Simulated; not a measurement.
# Al: further runs on a relaxed guess, part 4 of 4

The task, for Al: compute bands, density of states and charges, tighten the relaxation, compute its phonons and get its elastic tensor.

DFT PBE, scalar-relativistic, plane waves, PAW.

## (8) Elastic constants, atoms relaxed

The input, input.yaml:

```yaml
crystal:
  lattice:
    - [2.8663738117, 0.0, 0.0]
    - [-1.4331869059, 2.4823525377, 0.0]
    - [0.0, 0.0, 11.6512332772]
  atoms:
    - { symbol: Al, position: [0.6666666667, 0.3333333333, 0.8013751229] }
    - { symbol: Al, position: [0.0, 0.0, 0.0] }
    - { symbol: Al, position: [0.3333333333, 0.6666666667, 0.1986248771] }
    - { symbol: Al, position: [0.6666666667, 0.3333333333, 0.3989012411] }
    - { symbol: Al, position: [0.3333333333, 0.6666666667, 0.6010987589] }
basis:
  ecutwfc: 420
kpoints:
  mp_grid: { grid: [18, 18, 4] }
hamiltonian:
  xc: pbe
scf:
  occupations: { method: fermi_dirac, width: 0.15 }
output:
  forces: true
  stress: true
  eigenvalues: true
elastic:
  mode: relaxed_ion
  amplitude: 0.005
  stencil: two_point
```

Started as:

```sh
> dft run input.yaml --threads 1 --pin off --max-ram 2048MiB --backend cpu --events-out ev --progress --plain --runs-dir out
```

Log:

```text
Warning: RAYON_NUM_THREADS=1 ignored (pool sized by the plan → 1); use --threads N
band count auto-derived: 14 (N_el = 15.0; filled up to band 8; 13 by the electrons, moments and atoms)
Engine: dft, aarch64-unknown-linux-gnu
Pseudopotentials: kind: paw
Pseudopotential: Al, paw, valence charge 3, recommended cutoff 420 eV (normal), Al.paw
Functional definition: PBE
  parameter kappa = 0.804
  parameter beta = 0.06672455060314922
  exchange = pbe_x(kappa = kappa, mu = beta*pi^2/3)
  correlation = pbe_c(beta = beta)
Crystal: 5 atoms, lattice volume = 82.903 Å³
Basis set: ecut = 420 eV, 1611 PW (Γ), exchange–correlation on 40×40×160 points (8 copies of the dense FFT grid, shifted against one another)
Bands: 14, of which v1, the nominal top of the filled ones, is band 8 counted from 1 (7 counted from 0)
Symmetry: 12 space group operations
Space group: P-3m1 (ITA 164), of the structure as read, at distance tolerance 4.4e-5 Å
k-points: 138 of 1296
Non-local potential: Al, projectors of the file, l = 0: 2, l = 1: 2, l = 2: 1
PAW form: soft (Blöchl's): semilocal exchange-correlation on the pseudo side does not see the compensation charge
PAW one-centre angular grid: Al, 110 points (default); XC on 64 Gauss nodes
Initial density: superposition of atomic densities (neutral atoms: chi_scale 0, normalization atom), corrected by the library's trained network
Initial wavefunctions: pseudopotential atomic-orbital guess
Functional: x = pbe(κ = 0.804, μ = 0.2195149727645171), c = pbe(β = 0.06672455060314922)
SCF iter   1: F=—  HF=-2687.533843 eV  |F-HF|=—  |Δ(HF+E_count)|=         —  Δρ=1.17e-3  dr2=4.00e-3  ethr=1.77e-3  ⟨swp⟩=7.6  Hψ=14901  notcnv=0
preconditioner: auto → none  [metal: Δε(μ)=0.012 eV  Ē_g=7.782 eV  σ=0.150 eV  W_gap=0.02  n_scr=6 (ndim 8)  ℏωp=15.8 eV  f_vac=0.000  D(μ)=2.06/eV (n_scr^D=6)  sad-step TF]
SCF iter   2: F=—  HF=-2687.533952 eV  |F-HF|=—  |Δ(HF+E_count)|=   1.09e-4  Δρ=7.48e-4  dr2=3.44e-3  ethr=2.67e-5  ⟨swp⟩=1.0  Hψ=3050  notcnv=0
SCF iter   3: F=—  HF=-2687.535235 eV  |F-HF|=—  |Δ(HF+E_count)|=   1.28e-3  Δρ=1.01e-3  dr2=2.46e-2  ethr=2.29e-5  ⟨swp⟩=1.5  Hψ=2142  notcnv=0  recentre
SCF iter   4: F=—  HF=-2687.533726 eV  |F-HF|=—  |Δ(HF+E_count)|=   1.51e-3  Δρ=1.21e-4  dr2=5.15e-5  ethr=2.29e-5  ⟨swp⟩=1.5  Hψ=2042  notcnv=0
SCF iter   5: F=—  HF=-2687.533806 eV  |F-HF|=—  |Δ(HF+E_count)|=   8.05e-5  Δρ=3.89e-5  dr2=1.37e-5  ethr=3.43e-7  ⟨swp⟩=1.7  Hψ=2302  notcnv=0
SCF iter   6: F=—  HF=-2687.533807 eV  |F-HF|=—  |Δ(HF+E_count)|=   3.64e-7  Δρ=2.05e-5  dr2=4.06e-6  ethr=9.10e-8  ⟨swp⟩=1.6  Hψ=2258  notcnv=0
SCF iter   7: F=—  HF=-2687.533807 eV  |F-HF|=—  |Δ(HF+E_count)|=   1.56e-7  Δρ=8.62e-6  dr2=5.36e-7  ethr=2.71e-8  ⟨swp⟩=1.2  Hψ=2025  notcnv=0
SCF iter   8: F=—  HF=-2687.533806 eV  |F-HF|=—  |Δ(HF+E_count)|=   5.00e-7  Δρ=3.70e-6  dr2=7.17e-8  ethr=3.57e-9  ⟨swp⟩=1.0  Hψ=1926  notcnv=0
SCF iter   9: F=—  HF=-2687.533806 eV  |F-HF|=—  |Δ(HF+E_count)|=   4.89e-9  Δρ=6.05e-7  dr2=2.20e-9  ethr=4.78e-10  ⟨swp⟩=1.0  Hψ=1888  notcnv=0
SCF iter  10: F=—  HF=-2687.533806 eV  |F-HF|=—  |Δ(HF+E_count)|=  1.62e-10  Δρ=3.59e-8  dr2=5.22e-12  ethr=1.47e-11  ⟨swp⟩=1.1  Hψ=1920  notcnv=0
SCF iter  11: F=-2687.533806 eV  HF=-2687.533806 eV  |F-HF|=4.55e-13  |Δ(HF+E_count)|=  9.09e-13  Δρ=7.34e-9  dr2=6.99e-14  ethr=1.00e-12  ⟨swp⟩=4.1  Hψ=8007  notcnv=0
the search or the solves at the SCF's close seem to have found levels that the self-consistency loop had missed (the run counts 1). By its estimate they hold under 1e-12 electrons; where the run keeps them, the occupations were computed again with them
SCF 1 converged in 11 iterations: F = -2687.533806 eV  dr2 = 6.99e-14
relax step   1: F+E_penalty+E_count = -2687.53380617 eV  Δ(F+E_penalty+E_count) = +0.000e0 eV  max|allowed force component| = 6.341e-5 eV/Å  Δτ_max = 0.0000 Å  (11 SCF iters, accepted)
Initial density: handed on by an earlier stage of this run
Initial wavefunctions: pseudopotential atomic-orbital guess (no wavefunctions were taken with the density)
iter 1 solved again at ethr=3.45e-7 eV; its pass at ethr=3.10e-3 eV (dr2=5.17e-5 eV) is discarded
SCF iter   1: F=—  HF=-2687.533722 eV  |F-HF|=—  |Δ(HF+E_count)|=         —  Δρ=1.38e-5  dr2=4.30e-6  ethr=3.45e-7  ⟨swp⟩=2.4  Hψ=19340  notcnv=0
preconditioner: auto → none  [metal: Δε(μ)=0.009 eV  Ē_g=7.781 eV  σ=0.150 eV  W_gap=0.01  n_scr=6 (ndim 8)  ℏωp=15.8 eV  f_vac=0.000  D(μ)=2.06/eV (n_scr^D=6)]
SCF iter   2: F=—  HF=-2687.533807 eV  |F-HF|=—  |Δ(HF+E_count)|=   8.53e-5  Δρ=1.84e-5  dr2=8.15e-6  ethr=2.87e-8  ⟨swp⟩=1.6  Hψ=2154  notcnv=0
SCF iter   3: F=—  HF=-2687.533806 eV  |F-HF|=—  |Δ(HF+E_count)|=   1.29e-6  Δρ=1.83e-6  dr2=1.47e-8  ethr=2.87e-8  ⟨swp⟩=1.2  Hψ=1986  notcnv=0
SCF iter   4: F=—  HF=-2687.533806 eV  |F-HF|=—  |Δ(HF+E_count)|=   8.90e-8  Δρ=1.11e-6  dr2=1.20e-9  ethr=9.80e-11  ⟨swp⟩=1.6  Hψ=2256  notcnv=0
SCF iter   5: F=—  HF=-2687.533806 eV  |F-HF|=—  |Δ(HF+E_count)|=  3.41e-11  Δρ=2.74e-7  dr2=2.82e-10  ethr=8.00e-12  ⟨swp⟩=2.3  Hψ=3024  notcnv=0
SCF iter   6: F=—  HF=-2687.533806 eV  |F-HF|=—  |Δ(HF+E_count)|=  4.05e-11  Δρ=1.02e-7  dr2=1.43e-11  ethr=1.88e-12  ⟨swp⟩=1.7  Hψ=2479  notcnv=0
SCF iter   7: F=—  HF=-2687.533806 eV  |F-HF|=—  |Δ(HF+E_count)|=  1.82e-12  Δρ=6.23e-8  dr2=5.20e-12  ethr=9.52e-14 (applied; sched 1.00e-12)  ⟨swp⟩=1.3  Hψ=2130  notcnv=0
SCF iter   8: F=—  HF=-2687.533806 eV  |F-HF|=—  |Δ(HF+E_count)|=  9.09e-13  Δρ=1.48e-8  dr2=2.02e-13  ethr=3.47e-14 (applied; sched 1.00e-12)  ⟨swp⟩=1.6  Hψ=2408  notcnv=0
SCF iter   9: F=-2687.533806 eV  HF=-2687.533806 eV  |F-HF|=4.55e-13  |Δ(HF+E_count)|=    0.00e0  Δρ=1.29e-9  dr2=1.23e-15  ethr=1.00e-12  ⟨swp⟩=3.2  Hψ=4740  notcnv=0
SCF 2 converged in 9 iterations: F = -2687.533806 eV  dr2 = 1.23e-15
relax step   2: F+E_penalty+E_count = -2687.53380617 eV  Δ(F+E_penalty+E_count) = -6.903e-10 eV  max|allowed force component| = 1.998e-5 eV/Å  Δτ_max = 0.0000 Å  (9 SCF iters, accepted)
iter 1 solved again at ethr=5.43e-7 eV; its pass at ethr=3.10e-3 eV (dr2=8.15e-5 eV) is discarded
SCF iter   1: F=—  HF=-2687.533721 eV  |F-HF|=—  |Δ(HF+E_count)|=         —  Δρ=2.79e-6  dr2=9.01e-9  ethr=5.43e-7  ⟨swp⟩=2.3  Hψ=19182  notcnv=0
eigensolver tolerance schedule: the retry pair's looser diagonalisation over-reported the residual by 9043.95 of it (diagonalisation noise at an unbounded share of the residual, at the tolerance the schedule requests for it); recorded, not acted on — ethr = c·dr2/N_el stays at c = 1.0e-1
SCF iter   2: F=—  HF=-2687.533806 eV  |F-HF|=—  |Δ(HF+E_count)|=   8.49e-5  Δρ=1.83e-6  dr2=1.49e-8  ethr=6.01e-11  ⟨swp⟩=3.2  Hψ=4061  notcnv=0
SCF iter   3: F=—  HF=-2687.533806 eV  |F-HF|=—  |Δ(HF+E_count)|=   1.57e-9  Δρ=1.13e-6  dr2=1.39e-9  ethr=6.01e-11  ⟨swp⟩=1.4  Hψ=2182  notcnv=0
SCF iter   4: F=—  HF=-2687.533806 eV  |F-HF|=—  |Δ(HF+E_count)|=  4.14e-11  Δρ=8.65e-7  dr2=1.05e-9  ethr=9.29e-12  ⟨swp⟩=1.0  Hψ=1932  notcnv=0
SCF iter   5: F=—  HF=-2687.533806 eV  |F-HF|=—  |Δ(HF+E_count)|=  3.64e-11  Δρ=6.77e-7  dr2=5.50e-10  ethr=6.98e-12  ⟨swp⟩=1.0  Hψ=1932  notcnv=0
SCF iter   6: F=—  HF=-2687.533806 eV  |F-HF|=—  |Δ(HF+E_count)|=  1.32e-11  Δρ=5.11e-7  dr2=3.06e-10  ethr=3.67e-12  ⟨swp⟩=1.0  Hψ=1932  notcnv=0
SCF iter   7: F=—  HF=-2687.533806 eV  |F-HF|=—  |Δ(HF+E_count)|=  3.64e-12  Δρ=3.59e-7  dr2=1.49e-10  ethr=2.04e-12  ⟨swp⟩=1.0  Hψ=1932  notcnv=0
SCF iter   8: F=—  HF=-2687.533806 eV  |F-HF|=—  |Δ(HF+E_count)|=  9.09e-13  Δρ=2.14e-7  dr2=5.21e-11  ethr=9.90e-13 (applied; sched 1.00e-12)  ⟨swp⟩=1.0  Hψ=1932  notcnv=0
SCF iter   9: F=—  HF=-2687.533806 eV  |F-HF|=—  |Δ(HF+E_count)|=  9.09e-13  Δρ=1.14e-7  dr2=1.48e-11  ethr=3.47e-13 (applied; sched 1.00e-12)  ⟨swp⟩=1.0  Hψ=1932  notcnv=0
SCF iter  10: F=-2687.533806 eV  HF=-2687.533806 eV  |F-HF|=4.55e-13  |Δ(HF+E_count)|=  4.55e-13  Δρ=9.11e-10  dr2=4.70e-16  ethr=1.00e-12  ⟨swp⟩=3.2  Hψ=7219  notcnv=0
SCF 3 converged in 10 iterations: F = -2687.533806 eV  dr2 = 4.70e-16
Crystal: 5 atoms, lattice volume = 82.488 Å³
Basis set: ecut = 420 eV, 1603 PW (Γ), exchange–correlation on 40×40×160 points (8 copies of the dense FFT grid, shifted against one another)
Symmetry: 4 space group operations
k-points: 353 of 1296
iter 1 solved again at ethr=4.46e-6 eV; its pass at ethr=3.10e-3 eV (dr2=6.69e-4 eV) is discarded
SCF iter   1: F=—  HF=-2687.533140 eV  |F-HF|=—  |Δ(HF+E_count)|=         —  Δρ=7.81e-4  dr2=5.82e-4  ethr=4.46e-6  ⟨swp⟩=2.1  Hψ=47214  notcnv=0
preconditioner: auto → none  [metal: Δε(μ)=0.011 eV  Ē_g=7.810 eV  σ=0.150 eV  W_gap=0.02  n_scr=6 (ndim 8)  ℏωp=15.8 eV  f_vac=0.000  D(μ)=2.06/eV (n_scr^D=6)]
SCF iter   2: F=—  HF=-2687.532994 eV  |F-HF|=—  |Δ(HF+E_count)|=   1.46e-4  Δρ=3.35e-4  dr2=1.06e-4  ethr=3.88e-6  ⟨swp⟩=1.0  Hψ=4942  notcnv=0
SCF iter   3: F=—  HF=-2687.532968 eV  |F-HF|=—  |Δ(HF+E_count)|=   2.62e-5  Δρ=5.78e-5  dr2=7.26e-5  ethr=7.06e-7  ⟨swp⟩=1.5  Hψ=5650  notcnv=0
SCF iter   4: F=—  HF=-2687.533046 eV  |F-HF|=—  |Δ(HF+E_count)|=   7.82e-5  Δρ=2.34e-5  dr2=6.32e-7  ethr=4.84e-7  ⟨swp⟩=1.0  Hψ=4965  notcnv=0
SCF iter   5: F=—  HF=-2687.533046 eV  |F-HF|=—  |Δ(HF+E_count)|=   4.39e-7  Δρ=3.50e-6  dr2=5.54e-8  ethr=4.22e-9  ⟨swp⟩=1.6  Hψ=5800  notcnv=0
SCF iter   6: F=—  HF=-2687.533046 eV  |F-HF|=—  |Δ(HF+E_count)|=   9.85e-9  Δρ=1.46e-6  dr2=8.44e-9  ethr=3.69e-10  ⟨swp⟩=2.0  Hψ=6439  notcnv=0
SCF iter   7: F=—  HF=-2687.533046 eV  |F-HF|=—  |Δ(HF+E_count)|=   1.66e-9  Δρ=4.42e-7  dr2=3.29e-10  ethr=5.62e-11  ⟨swp⟩=1.7  Hψ=6147  notcnv=0
SCF iter   8: F=—  HF=-2687.533046 eV  |F-HF|=—  |Δ(HF+E_count)|=  2.64e-11  Δρ=1.19e-7  dr2=1.88e-11  ethr=2.19e-12  ⟨swp⟩=1.8  Hψ=6280  notcnv=0
SCF iter   9: F=—  HF=-2687.533046 eV  |F-HF|=—  |Δ(HF+E_count)|=  4.55e-13  Δρ=1.73e-8  dr2=1.30e-13  ethr=1.25e-13 (applied; sched 1.00e-12)  ⟨swp⟩=2.2  Hψ=7170  notcnv=0
SCF iter  10: F=-2687.533046 eV  HF=-2687.533046 eV  |F-HF|=9.09e-13  |Δ(HF+E_count)|=  4.55e-13  Δρ=1.68e-9  dr2=1.86e-15  ethr=1.00e-12  ⟨swp⟩=3.1  Hψ=12059  notcnv=0
SCF 4 converged in 10 iterations: F = -2687.533046 eV  dr2 = 1.86e-15
relax step   1: F+E_penalty+E_count = -2687.53304645 eV  Δ(F+E_penalty+E_count) = +0.000e0 eV  max|allowed force component| = 9.943e-4 eV/Å  Δτ_max = 0.0000 Å  (10 SCF iters, accepted)
[... 11 lines left out ...]
relax step   2: F+E_penalty+E_count = -2687.53304731 eV  Δ(F+E_penalty+E_count) = -8.555e-7 eV  max|allowed force component| = 4.369e-4 eV/Å  Δτ_max = 0.0005 Å  (8 SCF iters, accepted)
[... 9 lines left out ...]
relax step   3: F+E_penalty+E_count = -2687.53304751 eV  Δ(F+E_penalty+E_count) = -2.083e-7 eV  max|allowed force component| = 5.396e-5 eV/Å  Δτ_max = 0.0004 Å  (8 SCF iters, accepted)
[... 9 lines left out ...]
relax step   4: F+E_penalty+E_count = -2687.53304752 eV  Δ(F+E_penalty+E_count) = -3.204e-9 eV  max|allowed force component| = 5.875e-6 eV/Å  Δτ_max = 0.0001 Å  (8 SCF iters, accepted)
[... 27 lines left out ...]
relax step   1: F+E_penalty+E_count = -2687.53307635 eV  Δ(F+E_penalty+E_count) = +0.000e0 eV  max|allowed force component| = 9.731e-4 eV/Å  Δτ_max = 0.0000 Å  (10 SCF iters, accepted)
iter 1 solved again at ethr=1.12e-8 eV; its pass at ethr=3.10e-3 eV (dr2=1.68e-6 eV) is discarded
SCF iter   1: F=—  HF=-2687.532991 eV  |F-HF|=—  |Δ(HF+E_count)|=         —  Δρ=2.64e-5  dr2=1.70e-6  ethr=1.12e-8  ⟨swp⟩=2.2  Hψ=34768  notcnv=0
preconditioner: auto → none  [metal: Δε(μ)=0.003 eV  Ē_g=7.753 eV  σ=0.150 eV  W_gap=0.01  n_scr=6 (ndim 8)  ℏωp=15.8 eV  f_vac=0.000  D(μ)=2.06/eV (n_scr^D=6)]
SCF iter   2: F=—  HF=-2687.533078 eV  |F-HF|=—  |Δ(HF+E_count)|=   8.66e-5  Δρ=1.55e-5  dr2=2.51e-6  ethr=1.12e-8  ⟨swp⟩=2.4  Hψ=7750  notcnv=0
SCF iter   3: F=—  HF=-2687.533077 eV  |F-HF|=—  |Δ(HF+E_count)|=   1.23e-7  Δρ=9.34e-6  dr2=5.60e-7  ethr=1.12e-8  ⟨swp⟩=1.4  Hψ=5115  notcnv=0
SCF iter   4: F=—  HF=-2687.533077 eV  |F-HF|=—  |Δ(HF+E_count)|=   3.24e-8  Δρ=3.32e-6  dr2=6.10e-8  ethr=3.73e-9  ⟨swp⟩=1.0  Hψ=4840  notcnv=0
SCF iter   5: F=—  HF=-2687.533077 eV  |F-HF|=—  |Δ(HF+E_count)|=   4.09e-9  Δρ=7.92e-7  dr2=3.15e-9  ethr=4.06e-10  ⟨swp⟩=1.0  Hψ=4840  notcnv=0
SCF iter   6: F=—  HF=-2687.533077 eV  |F-HF|=—  |Δ(HF+E_count)|=  2.50e-10  Δρ=2.75e-7  dr2=1.31e-10  ethr=2.10e-11  ⟨swp⟩=1.1  Hψ=5070  notcnv=0
SCF iter   7: F=—  HF=-2687.533077 eV  |F-HF|=—  |Δ(HF+E_count)|=  1.18e-11  Δρ=4.48e-8  dr2=1.69e-12  ethr=8.71e-13 (applied; sched 1.00e-12)  ⟨swp⟩=1.2  Hψ=5245  notcnv=0
SCF iter   8: F=—  HF=-2687.533077 eV  |F-HF|=—  |Δ(HF+E_count)|=  4.55e-13  Δρ=1.06e-8  dr2=2.81e-13  ethr=1.12e-14 (applied; sched 1.00e-12)  ⟨swp⟩=2.3  Hψ=6741  notcnv=0  defer=102
SCF iter   9: F=-2687.533077 eV  HF=-2687.533077 eV  |F-HF|=9.09e-13  |Δ(HF+E_count)|=  4.55e-13  Δρ=1.23e-9  dr2=2.08e-15  ethr=1.00e-12  ⟨swp⟩=3.2  Hψ=12101  notcnv=0
SCF 10 converged in 9 iterations: F = -2687.533077 eV  dr2 = 2.08e-15
relax step   2: F+E_penalty+E_count = -2687.53307737 eV  Δ(F+E_penalty+E_count) = -1.015e-6 eV  max|allowed force component| = 4.547e-5 eV/Å  Δτ_max = 0.0009 Å  (9 SCF iters, accepted)
iter 1 solved again at ethr=5.21e-11 eV; its pass at ethr=3.10e-3 eV (dr2=7.82e-9 eV) is discarded
SCF iter   1: F=—  HF=-2687.532991 eV  |F-HF|=—  |Δ(HF+E_count)|=         —  Δρ=2.73e-6  dr2=8.85e-9  ethr=5.21e-11  ⟨swp⟩=2.8  Hψ=38052  notcnv=0
SCF iter   2: F=—  HF=-2687.533077 eV  |F-HF|=—  |Δ(HF+E_count)|=   8.66e-5  Δρ=1.81e-6  dr2=1.51e-8  ethr=5.21e-11  ⟨swp⟩=2.9  Hψ=10095  notcnv=0
SCF iter   3: F=—  HF=-2687.533077 eV  |F-HF|=—  |Δ(HF+E_count)|=   1.55e-9  Δρ=1.11e-6  dr2=1.37e-9  ethr=5.21e-11  ⟨swp⟩=1.6  Hψ=5803  notcnv=0
SCF iter   4: F=—  HF=-2687.533077 eV  |F-HF|=—  |Δ(HF+E_count)|=  4.14e-11  Δρ=8.51e-7  dr2=1.04e-9  ethr=9.13e-12  ⟨swp⟩=1.0  Hψ=4943  notcnv=0
SCF iter   5: F=—  HF=-2687.533077 eV  |F-HF|=—  |Δ(HF+E_count)|=  3.59e-11  Δρ=6.64e-7  dr2=5.40e-10  ethr=6.91e-12  ⟨swp⟩=1.0  Hψ=4942  notcnv=0
SCF iter   6: F=—  HF=-2687.533077 eV  |F-HF|=—  |Δ(HF+E_count)|=  1.27e-11  Δρ=5.02e-7  dr2=3.02e-10  ethr=3.60e-12  ⟨swp⟩=1.0  Hψ=4942  notcnv=0
SCF iter   7: F=—  HF=-2687.533077 eV  |F-HF|=—  |Δ(HF+E_count)|=  3.64e-12  Δρ=3.51e-7  dr2=1.45e-10  ethr=2.02e-12  ⟨swp⟩=1.0  Hψ=4942  notcnv=0
SCF iter   8: F=—  HF=-2687.533077 eV  |F-HF|=—  |Δ(HF+E_count)|=    0.00e0  Δρ=2.09e-7  dr2=5.09e-11  ethr=9.67e-13 (applied; sched 1.00e-12)  ⟨swp⟩=1.0  Hψ=4942  notcnv=0
Step cancelled. What follows is not a result of the run: it is the report of the last solve that finished, which converged after 9 SCF iterations.
Free energy (F): -2687.533077 eV
Harris-Foulkes:  -2687.533077 eV  (|F-HF|=9.09e-13)
Internal energy: -2687.380928 eV  (E = F + TS)
E sigma→0 (E₀):  -2687.457002 eV
Entropy (-TS):   -0.152150 eV (-30.430 meV/atom)
Fermi energy:    7.830383 eV
--- Per-component energies (eV) ---
  E_band       = 51.824484
  E_kinetic    = 113.100295
  E_local      = 48.591197  (includes V_loc(G=0)·N_el)
  E_nonlocal   = 51.652713
  E_hartree    = 0.533379
  E_xc         = -198.337454
  E_vxc        = -144.352019  (∫ρ·V_xc dr)
  E_paw        = -2336.600874  (= ΣΔE_a)
  E_vpaw       = -18.234449  (= ΣTr[D̂ρ^β])
  E_aug_tail   = -0.000011  (compensation charges beyond the density's cutoff)
  E_ewald      = -366.320173
  E_smearing   = -0.152150  (= −TS)
  E_closure    = 0.000000  (closes the sum)
  Σ components = -2687.533077   (vs F -2687.533077, Δ=0.00e0)
--- Forces (eV/Å), atoms counted from 1 ---
  atom   1  Al    -0.00000000     0.00000690     0.00000215
  atom   2  Al     0.00000000     0.00000000     0.00000000
  atom   3  Al     0.00000000    -0.00000690    -0.00000215
  atom   4  Al    -0.00000000     0.00004547    -0.00001618
  atom   5  Al     0.00000000    -0.00004547     0.00001618
  max |Σ_I F_I| component: 6.78e-21 eV/Å
End of that report.
Error: SIGTERM received: cancelled by the caller after 8 completed SCF iterations
```

It took 3.4 min on 1 thread of Arm Neoverse V1, shared host.

The run hit its time limit, so its numbers aren't used.

## (9) Summary of results

This closing draws on all 4 parts.

```
                 quantity                 value
                      gap          none (metal)
states at the Fermi level  2.07 per eV per cell
            Bader charges   Al -0.02 to +0.02 e
       optical modes at Γ        76 to 311 cm⁻¹
```

What this shows: There is no gap at this level. Of the projected weight within 0.25 eV of the Fermi level, the largest part is Al 3p (68 %) and Al 3s (32 %). No zone-centre mode is imaginary. That tests stability at Γ alone. In a metal such response values depend on mesh and smearing, which were not converged here.
